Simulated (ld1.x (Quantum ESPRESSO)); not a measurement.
# An ultrasoft potential for chlorine, from input to tests, part 2 of 2

Aim: build the potential from the settings below, then test how well it stands in for the atom: other configurations, scattering, ghost states and the plane-wave cutoff that it needs.

ld1.x (Quantum ESPRESSO) 7.5; PBE, scalar-relativistic. Earlier steps stand in the parts before.

**3. Testing the new file in other configurations**

Input file Cl.test.in:

```
 &input
   title='Cl', zed=17., rel=1, dft='PBE', iswitch=2,
   config='[Ne] 3s1.75 3p5.25 3d-2'
 /
 &test
   file_pseudo='Cl.UPF', nconf=8,
   configts(1)='2s2 2p6 3s1.75 3p5.25',
   configts(2)='2s2 2p6 3s2 3p5',
   configts(3)='2s2 2p6 3s2 3p4',
   configts(4)='2s2 2p6 3s2 3p3',
   configts(5)='2s2 2p6 3s2 3p5.3',
   configts(6)='2s2 2p5 3s2 3p5',
   configts(7)='2s2 2p6 3s1 3p5',
   configts(8)='2s2 2p6 3s1 3p6'
 /
```

Command:

```
$ ld1.x < Cl.test.in > Cl.test.out
```

Cl.test.out, the pseudopotential blocks:

```text
     ---------------------- Testing the pseudopotential ----------------------

     Cl
     scalar relativistic calculation

     atomic number is 17.00   valence charge is 15.00
     dft =PBE   lsd =0 sic =0 latt =0  beta=0.20 tr2=1.0E-14
     mesh =1157 r(mesh) = 101.16842 xmin = -7.00 dx = 0.01250

     n l     nl             e AE (Ry)        e PS (Ry)    De AE-PS (Ry)
     1 0     2S   1( 2.00)      -18.59846      -18.59728       -0.00118
     2 1     2P   1( 6.00)      -14.10978      -14.10858       -0.00120
     2 0     3S   1( 1.75)       -1.53318       -1.53302       -0.00016
     3 1     3P   1( 5.25)       -0.64196       -0.64180       -0.00016

     eps = 3.6E-16  iter =  8

     Etot =    -922.645671 Ry,    -461.322836 Ha,  -12553.233863 eV
     Etotps =  -380.067439 Ry,    -190.033720 Ha,   -5171.080947 eV

     Ekin =     165.817953 Ry,      82.908976 Ha,    2256.068178 eV
     Encl =    -780.616975 Ry,    -390.308487 Ha,  -10620.835008 eV
     Ehrt =     247.081771 Ry,     123.540885 Ha,    3361.718748 eV
     Ecxc =     -50.083318 Ry,     -25.041659 Ha,    -681.418259 eV
     (Ecc =     -14.259456 Ry,      -7.129728 Ha,    -194.009784 eV)
     Epseu=      37.733131 Ry,      18.866565 Ha,     513.385394 eV

     ---------------------- End of pseudopotential test ----------------------

     ---------------------- Testing the pseudopotential ----------------------

     Cl
     scalar relativistic calculation

     atomic number is 17.00   valence charge is 15.00
     dft =PBE   lsd =0 sic =0 latt =0  beta=0.20 tr2=1.0E-14
     mesh =1157 r(mesh) = 101.16842 xmin = -7.00 dx = 0.01250

     n l     nl             e AE (Ry)        e PS (Ry)    De AE-PS (Ry)
     1 0     2S   1( 2.00)      -18.57292      -18.56411       -0.00881  !
     2 1     2P   1( 6.00)      -14.08454      -14.07332       -0.01121  !
     2 0     3S   1( 2.00)       -1.52083       -1.51965       -0.00118
     3 1     3P   1( 5.00)       -0.63174       -0.63163       -0.00011

     eps = 2.9E-15  iter =  9

     Etot =    -922.868208 Ry,    -461.434104 Ha,  -12556.261628 eV
     Etotps =  -380.289846 Ry,    -190.144923 Ha,   -5174.106942 eV
     dEtot_ae =      -0.222537 Ry
     dEtot_ps =      -0.222407 Ry,   Delta E=      -0.000130 Ry

     Ekin =     165.981739 Ry,      82.990869 Ha,    2258.296602 eV
     Encl =    -781.262604 Ry,    -390.631302 Ha,  -10629.619239 eV
     Ehrt =     247.442651 Ry,     123.721326 Ha,    3366.628778 eV
     Ecxc =     -50.130992 Ry,     -25.065496 Ha,    -682.066891 eV
     (Ecc =     -14.259456 Ry,      -7.129728 Ha,    -194.009784 eV)
     Epseu=      37.679360 Ry,      18.839680 Ha,     512.653808 eV

     ---------------------- End of pseudopotential test ----------------------

     ---------------------- Testing the pseudopotential ----------------------

     Cl
     scalar relativistic calculation

     atomic number is 17.00   valence charge is 15.00
     dft =PBE   lsd =0 sic =0 latt =0  beta=0.20 tr2=1.0E-14
     mesh =1157 r(mesh) = 101.16842 xmin = -7.00 dx = 0.01250

     n l     nl             e AE (Ry)        e PS (Ry)    De AE-PS (Ry)
     1 0     2S   1( 2.00)      -19.51567      -19.50226       -0.01342  !
     2 1     2P   1( 6.00)      -15.02953      -15.01140       -0.01813  !
     2 0     3S   1( 2.00)       -2.35887       -2.35722       -0.00165
     3 1     3P   1( 4.00)       -1.42777       -1.42744       -0.00033

     eps = 1.3E-15  iter = 11

     Etot =    -921.848393 Ry,    -460.924196 Ha,  -12542.386341 eV
     Etotps =  -379.270140 Ry,    -189.635070 Ha,   -5160.233130 eV
     dEtot_ae =       0.797278 Ry
     dEtot_ps =       0.797300 Ry,   Delta E=      -0.000022 Ry

     Ekin =     164.894433 Ry,      82.447216 Ha,    2243.503053 eV
     Encl =    -767.145279 Ry,    -383.572639 Ha,  -10437.543240 eV
     Ehrt =     234.467925 Ry,     117.233962 Ha,    3190.098628 eV
     Ecxc =     -49.419300 Ry,     -24.709650 Ha,    -672.383836 eV
     (Ecc =     -14.259456 Ry,      -7.129728 Ha,    -194.009784 eV)
     Epseu=      37.932082 Ry,      18.966041 Ha,     516.092265 eV

     ---------------------- End of pseudopotential test ----------------------

     ---------------------- Testing the pseudopotential ----------------------

     Cl
     scalar relativistic calculation

     atomic number is 17.00   valence charge is 15.00
     dft =PBE   lsd =0 sic =0 latt =0  beta=0.20 tr2=1.0E-14
     mesh =1157 r(mesh) = 101.16842 xmin = -7.00 dx = 0.01250

     n l     nl             e AE (Ry)        e PS (Ry)    De AE-PS (Ry)
     1 0     2S   1( 2.00)      -20.62267      -20.60256       -0.02011  !
     2 1     2P   1( 6.00)      -16.14073      -16.11215       -0.02858  !
     2 0     3S   1( 2.00)       -3.30131       -3.29898       -0.00233
     3 1     3P   1( 3.00)       -2.32879       -2.32791       -0.00088

     eps = 1.9E-15  iter =  9

     Etot =    -919.978069 Ry,    -459.989035 Ha,  -12516.939290 eV
     Etotps =  -377.400237 Ry,    -188.700119 Ha,   -5134.791814 eV
     dEtot_ae =       2.667602 Ry
     dEtot_ps =       2.667202 Ry,   Delta E=       0.000400 Ry

     Ekin =     162.661493 Ry,      81.330746 Ha,    2213.122352 eV
     Encl =    -750.507783 Ry,    -375.253891 Ha,  -10211.178582 eV
     Ehrt =     220.373373 Ry,     110.186686 Ha,    2998.332481 eV
     Ecxc =     -48.593551 Ry,     -24.296775 Ha,    -661.148938 eV
     (Ecc =     -14.259456 Ry,      -7.129728 Ha,    -194.009784 eV)
     Epseu=      38.666231 Ry,      19.333115 Ha,     526.080873 eV

     ---------------------- End of pseudopotential test ----------------------

     ---------------------- Testing the pseudopotential ----------------------

     Cl
     scalar relativistic calculation

     atomic number is 17.00   valence charge is 15.00
     dft =PBE   lsd =0 sic =0 latt =0  beta=0.20 tr2=1.0E-14
     mesh =1157 r(mesh) = 101.16842 xmin = -7.00 dx = 0.01250

     n l     nl             e AE (Ry)        e PS (Ry)    De AE-PS (Ry)
     1 0     2S   1( 2.00)      -18.32736      -18.31955       -0.00781  !
     2 1     2P   1( 6.00)      -13.83865      -13.82886       -0.00979  !
     2 0     3S   1( 2.00)       -1.29508       -1.29401       -0.00107
     3 1     3P   1( 5.30)       -0.41816       -0.41809       -0.00007

     eps = 1.2E-15  iter =  9

     Etot =    -923.025344 Ry,    -461.512672 Ha,  -12558.399577 eV
     Etotps =  -380.446970 Ry,    -190.223485 Ha,   -5176.244728 eV
     dEtot_ae =      -0.379673 Ry
     dEtot_ps =      -0.379531 Ry,   Delta E=      -0.000142 Ry

     Ekin =     166.120241 Ry,      83.060120 Ha,    2260.181018 eV
     Encl =    -784.930925 Ry,    -392.465463 Ha,  -10679.529293 eV
     Ehrt =     251.006550 Ry,     125.503275 Ha,    3415.118088 eV
     Ecxc =     -50.314762 Ry,     -25.157381 Ha,    -684.567217 eV
     (Ecc =     -14.259456 Ry,      -7.129728 Ha,    -194.009784 eV)
     Epseu=      37.671927 Ry,      18.835963 Ha,     512.552676 eV

     ---------------------- End of pseudopotential test ----------------------

     ---------------------- Testing the pseudopotential ----------------------

     Cl
     scalar relativistic calculation

     atomic number is 17.00   valence charge is 15.00
     dft =PBE   lsd =0 sic =0 latt =0  beta=0.20 tr2=1.0E-14
     mesh =1157 r(mesh) = 101.16842 xmin = -7.00 dx = 0.01250

     n l     nl             e AE (Ry)        e PS (Ry)    De AE-PS (Ry)
     1 0     2S   1( 2.00)      -21.19364      -21.22799        0.03435  !
     2 1     2P   1( 5.00)      -16.86825      -16.85089       -0.01736  !
     2 0     3S   1( 2.00)       -2.58673       -2.63691        0.05018  !
     3 1     3P   1( 5.00)       -1.60736       -1.59598       -0.01138  !

     eps = 8.5E-15  iter = 16

     Etot =    -907.421621 Ry,    -453.710811 Ha,  -12346.100109 eV
     Etotps =  -364.851672 Ry,    -182.425836 Ha,   -4964.059883 eV
     dEtot_ae =      15.224050 Ry
     dEtot_ps =      15.215768 Ry,   Delta E=       0.008283 Ry

     Ekin =     180.495767 Ry,      90.247883 Ha,    2455.770012 eV
     Encl =    -730.983001 Ry,    -365.491500 Ha,   -9945.530384 eV
     Ehrt =     219.023338 Ry,     109.511669 Ha,    2979.964327 eV
     Ecxc =     -47.301355 Ry,     -23.650677 Ha,    -643.567719 eV
     (Ecc =     -14.259456 Ry,      -7.129728 Ha,    -194.009784 eV)
     Epseu=      13.913579 Ry,       6.956789 Ha,     189.303881 eV

     ---------------------- End of pseudopotential test ----------------------

     ---------------------- Testing the pseudopotential ----------------------

     Cl
     scalar relativistic calculation

     atomic number is 17.00   valence charge is 15.00
     dft =PBE   lsd =0 sic =0 latt =0  beta=0.20 tr2=1.0E-14
     mesh =1157 r(mesh) = 101.16842 xmin = -7.00 dx = 0.01250

     n l     nl             e AE (Ry)        e PS (Ry)    De AE-PS (Ry)
     1 0     2S   1( 2.00)      -19.61235      -19.63415        0.02180  !
     2 1     2P   1( 6.00)      -15.12477      -15.15244        0.02768  !
     2 0     3S   1( 1.00)       -2.40591       -2.40973        0.00381
     3 1     3P   1( 5.00)       -1.46886       -1.46871       -0.00015

     eps = 2.3E-15  iter = 11

     Etot =    -920.914288 Ry,    -460.457144 Ha,  -12529.677196 eV
     Etotps =  -378.334784 Ry,    -189.167392 Ha,   -5147.506971 eV
     dEtot_ae =       1.731383 Ry
     dEtot_ps =       1.732655 Ry,   Delta E=      -0.001272 Ry

     Ekin =     164.175558 Ry,      82.087779 Ha,    2233.722257 eV
     Encl =    -764.518419 Ry,    -382.259209 Ha,  -10401.802991 eV
     Ehrt =     233.071444 Ry,     116.535722 Ha,    3171.098537 eV
     Ecxc =     -49.220403 Ry,     -24.610201 Ha,    -669.677693 eV
     (Ecc =     -14.259456 Ry,      -7.129728 Ha,    -194.009784 eV)
     Epseu=      38.157036 Ry,      19.078518 Ha,     519.152918 eV

     ---------------------- End of pseudopotential test ----------------------

     ---------------------- Testing the pseudopotential ----------------------

     Cl
     scalar relativistic calculation

     atomic number is 17.00   valence charge is 15.00
     dft =PBE   lsd =0 sic =0 latt =0  beta=0.20 tr2=1.0E-14
     mesh =1157 r(mesh) = 101.16842 xmin = -7.00 dx = 0.01250

     n l     nl             e AE (Ry)        e PS (Ry)    De AE-PS (Ry)
     1 0     2S   1( 2.00)      -18.67321      -18.69712        0.02392  !
     2 1     2P   1( 6.00)      -14.18357      -14.21493        0.03136  !
     2 0     3S   1( 1.00)       -1.56901       -1.57244        0.00343
     3 1     3P   1( 6.00)       -0.67170       -0.67158       -0.00013

     eps = 7.5E-15  iter = 21

     Etot =    -921.974959 Ry,    -460.987479 Ha,  -12544.108353 eV
     Etotps =  -379.395410 Ry,    -189.697705 Ha,   -5161.937516 eV
     dEtot_ae =       0.670713 Ry
     dEtot_ps =       0.672030 Ry,   Delta E=      -0.001317 Ry

     Ekin =     165.260017 Ry,      82.630008 Ha,    2248.477074 eV
     Encl =    -778.654821 Ry,    -389.327411 Ha,  -10594.138546 eV
     Ehrt =     246.005659 Ry,     123.002830 Ha,    3347.077507 eV
     Ecxc =     -49.939246 Ry,     -24.969623 Ha,    -679.458053 eV
     (Ecc =     -14.259456 Ry,      -7.129728 Ha,    -194.009784 eV)
     Epseu=      37.932981 Ry,      18.966491 Ha,     516.104501 eV

     ---------------------- End of pseudopotential test ----------------------
```

The tests as a table, with energies relative to 2s2 2p6 3s1.75 3p5.25.

| valence configuration | charge | ΔE all-electron (eV) | error AE − PS (meV) |
| --- | --- | --- | --- |
| 2s2 2p6 3s2 3p5 | 0 | -3.028 | -1.8 |
| 2s2 2p6 3s2 3p4 | +1 | 10.848 | -0.3 |
| 2s2 2p6 3s2 3p3 | +2 | 36.295 | +5.4 |
| 2s2 2p6 3s2 3p5.3 | -0.3 | -5.166 | -1.9 |
| 2s2 2p5 3s2 3p5 | +1 | 207.134 | +113 |
| 2s2 2p6 3s1 3p5 | +1 | 23.557 | -17 |
| 2s2 2p6 3s1 3p6 | 0 | 9.126 | -18 |

**4. Scattering by logarithmic derivatives**

Taken from the files of the generation run. The phase is arctan(r·u′/u) with u = r·R, unwrapped, with energies in Ry. A pole is an energy at which the radial function vanishes at the test radius. The pseudo phase is shifted by a multiple of π to meet the all-electron one at the reference energy. Levels narrower than the energy grid can be missing from the poles. Left out: s, where the overlap operator is not positive , so their phases aren't trusted. The last column is the largest difference on the grid between −1 and +1 Ry.

| channel | radius (bohr) | reference (Ry) | poles AE | poles PS | window around the reference with phases within 0.05 rad (Ry) | largest difference near zero (rad) |
| --- | --- | --- | --- | --- | --- | --- |
| p | 0.90 | -0.64 | -13.00 | -13.00 | the whole range | 0.000 |
| d | 0.90 | 0.15 | none | none | the whole range | 0.000 |

Phases (rad) along the scan:

```
E (Ry)   d AE   d PS    p AE    p PS
-21.00  1.332  1.332   1.250   1.250
-19.80  1.325  1.325   1.222   1.222
-18.60  1.318  1.318   1.178   1.178
-17.40  1.310  1.310   1.101   1.101
-16.20  1.300  1.301   0.906   0.906
-15.00  1.291  1.291  -0.094  -0.093
-13.80  1.280  1.280  -1.380  -1.379
-12.60  1.267  1.267  -1.622  -1.622
-11.40  1.253  1.253  -1.714  -1.714
-10.20  1.237  1.237  -1.768  -1.768
 -9.00  1.219  1.219  -1.808  -1.808
 -7.80  1.198  1.198  -1.843  -1.843
 -6.60  1.172  1.172  -1.876  -1.876
 -5.40  1.141  1.141  -1.910  -1.910
 -4.20  1.104  1.104  -1.947  -1.947
 -3.00  1.056  1.056  -1.989  -1.989
 -1.80  0.995  0.995  -2.039  -2.039
 -0.60  0.912  0.912  -2.102  -2.102
  0.60  0.797  0.797  -2.181  -2.181
  1.80  0.630  0.631  -2.287  -2.287
  3.00  0.384  0.385  -2.433  -2.433
  4.20  0.040  0.041  -2.637  -2.638
```

**5. Cutoff and ghost test in a Bessel basis**

This step uses the generator's waves and projectors in a separate script. Basis: spherical Bessel functions vanishing at 20 bohr, q² up to the cutoff; potential fixed at the reference.

No cutoffs are read. The overlap operator is not positive in s (lowest eigenvalue -0.007), so the test is not defined there. The ghost test is not conclusive.

**6. Outcome**

What follows sums up all 2 parts.

| quantity | value |
| --- | --- |
| cutoffs | not determined |
| bound ghosts | not determined |
| largest miss of a reference level | 16 meV (2p) |
| largest test error (AE − PS) | +113 meV, for 2s2 2p5 3s2 3p5 |
| largest phase difference near zero energy, channels read | 0.000 rad |
| lowest eigenvalue of the overlap (Bessel basis) | -0.007 (s) |
| density cutoff estimated by the generator | 1320 Ry |

The overlap operator is not positive definite in s, so a plane-wave run would break down once the basis is large enough. By total energies transferability is fair for so large an energy: the largest error is 113 meV on 207.1 eV, for 2s2 2p5 3s2 3p5. That test lies far up in energy; among those under 40 eV, nearer to bonding, the largest error is 18 meV. No cutoffs are read. Ghosts could not be judged. Near zero energy the phases of the channels with partial waves that could be evaluated agree within 0.001 rad. These are tests on the free atom; a crystal test is still owed.

The calculation behind this took 2.1 s of wall time on one thread (processor not recorded).
